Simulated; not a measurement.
# FH4SbSi: energies of removing a hydrogen in Python

A script is to give energies of removing a hydrogen; the system is FH4SbSi.

All numbers are computed with an electronic-structure code, driven from Python. Level of theory: PBE/def2-SVP.

### Step 1. Starting point

Bond lengths: F1–Sb2 2.057 Å, Sb2–Si3 2.500 Å, Sb2–H4 1.787 Å, Si3–H5 1.505 Å, Si3–H6 1.489 Å, Si3–H7 1.453 Å. Angles: F1–Sb2–Si3 91.7°, F1–Sb2–H4 90.3°, Si3–Sb2–H4 89.3°, Sb2–Si3–H5 109.3°, Sb2–Si3–H6 110.5°, Sb2–Si3–H7 112.2°, H5–Si3–H6 108.3°, H5–Si3–H7 107.6°, H6–Si3–H7 108.8°.

No structure file is read: the coordinates are typed or built in the script.

### Step 2. The script

Input file bde_fh4sbsi.py:

```python
'''Cost of removing each kind of hydrogen from FH4SbSi, fragments frozen.'''

import dft as az


def energy(molecule, charge=0, unpaired=0):
    calc = molecule.calculation().basis(gaussian='def2-SVP').functional('PBE')
    if charge:
        calc = calc.charge(charge)
    if unpaired:
        calc = calc.spin('collinear', total=unpaired)
    return calc.run(threads=1).report['free_energy_ev']

def without(molecule, index):
    rest = az.Crystal.molecule()
    for i, site in enumerate(molecule.cartesian_sites):
        if i != index:
            rest = rest.atom(site.symbol, site.position_ang)
    return rest


def main() -> None:
    geometry_ang = [
        ('F', [-0.4936, -2.1232, 1.1451]),
        ('Sb', [-1.5043, -0.7731, -0.0327]),
        ('Si', [0.3979, 0.8456, 0.0629]),
        ('H', [-0.7855, -1.4984, -1.4992]),
        ('H', [1.69, 0.1087, -0.1665]),
        ('H', [0.4629, 1.4963, 1.4006]),
        ('H', [0.2939, 1.8763, -0.9559]),
    ]
    geometry = az.Crystal.molecule()
    for symbol, xyz in geometry_ang:
        geometry = geometry.atom(symbol, xyz)

    whole = energy(geometry, 0)
    hydrogen = energy(az.Crystal.molecule().atom('H', (0, 0, 0)), 0, 1)
    print(f'E(molecule) = {whole:.5f} eV, E(H) = {hydrogen:.5f} eV')
    for index in [3, 6]:
        radical = energy(without(geometry, index), 0, 1)
        print(f'H{index}: homolysis {96.485332 * (radical + hydrogen - whole):.1f} kJ/mol')
        anion = energy(without(geometry, index), -1)
        print(f'H{index}: loss of a proton {96.485332 * (anion - whole):.1f} kJ/mol')


if __name__ == '__main__':
    main()
```

### Step 3. Running it

Started as:

```
$ python bde_fh4sbsi.py
```

The program printed:

```text
E(molecule) = -17185.41668 eV, E(H) = -13.56840 eV
H3: homolysis 268.2 kJ/mol
H3: loss of a proton 1455.5 kJ/mol
H6: homolysis 356.8 kJ/mol
H6: loss of a proton 1512.1 kJ/mol
```

Run time: 9.7 s. Hardware: 1 thread of Arm Neoverse V1, shared host; peak memory 0.18 GiB.

### Step 4. What the script built

Run 6 starts from these 6 atoms:

```xyz
6

F    -0.494   -2.123    1.145
Sb   -1.504   -0.773   -0.033
Si    0.398    0.846    0.063
H    -0.785   -1.498   -1.499
H     1.690    0.109   -0.167
H     0.463    1.496    1.401
```

Lines on the test bed's own set-up are left out of the output.

### Step 5. Run by run

From the records of these 6 runs:

```tsv
run	system	unpaired or total moment	energy (eV)	<S²>	SCF cycles	CPU time (s)
1	FH4SbSi	not set	-17185.4167	0.00	16	1.5
2	H	1	-13.5684	0.75	6	0.04
3	FH3SbSi	1	-17169.0683	0.75	18	2.5
4	FH3SbSi, charge -1	not set	-17170.3312	0.00	15	1.3
5	FH3SbSi	1	-17168.1507	0.75	19	2.5
6	FH3SbSi, charge -1	not set	-17169.7445	0.00	17	1.4
```

Totals carry meaning only in balanced differences at one level of theory.

### Step 6. Summary of results

| quantity | value |
| --- | --- |
| weakest bond to hydrogen among those tried (homolysis) | H3 (counted from 0), 268.2 kJ/mol |
| easiest loss of a proton among those tried | H3, 1455.5 kJ/mol |
| runs compared | 6 |

Atoms are numbered as in the script, from 0. The fragments aren't relaxed and zero-point energy is left out, so these aren't bond dissociation enthalpies. Losing a bare proton in the gas phase costs far more than homolysis, as charges must be parted. All 6 runs converged (6 to 19 cycles). Reading the output:
- The geometry is a force-field or estimated start, not a minimum of this method, and the basis set is short of its limit. All parts are taken at fixed geometry, without zero-point energy.
- def2 sets replace the cores of elements past krypton by effective core potentials.
- The spin-orbit lowering of heavy atoms is left out.
- Anions want diffuse functions, which this basis lacks.
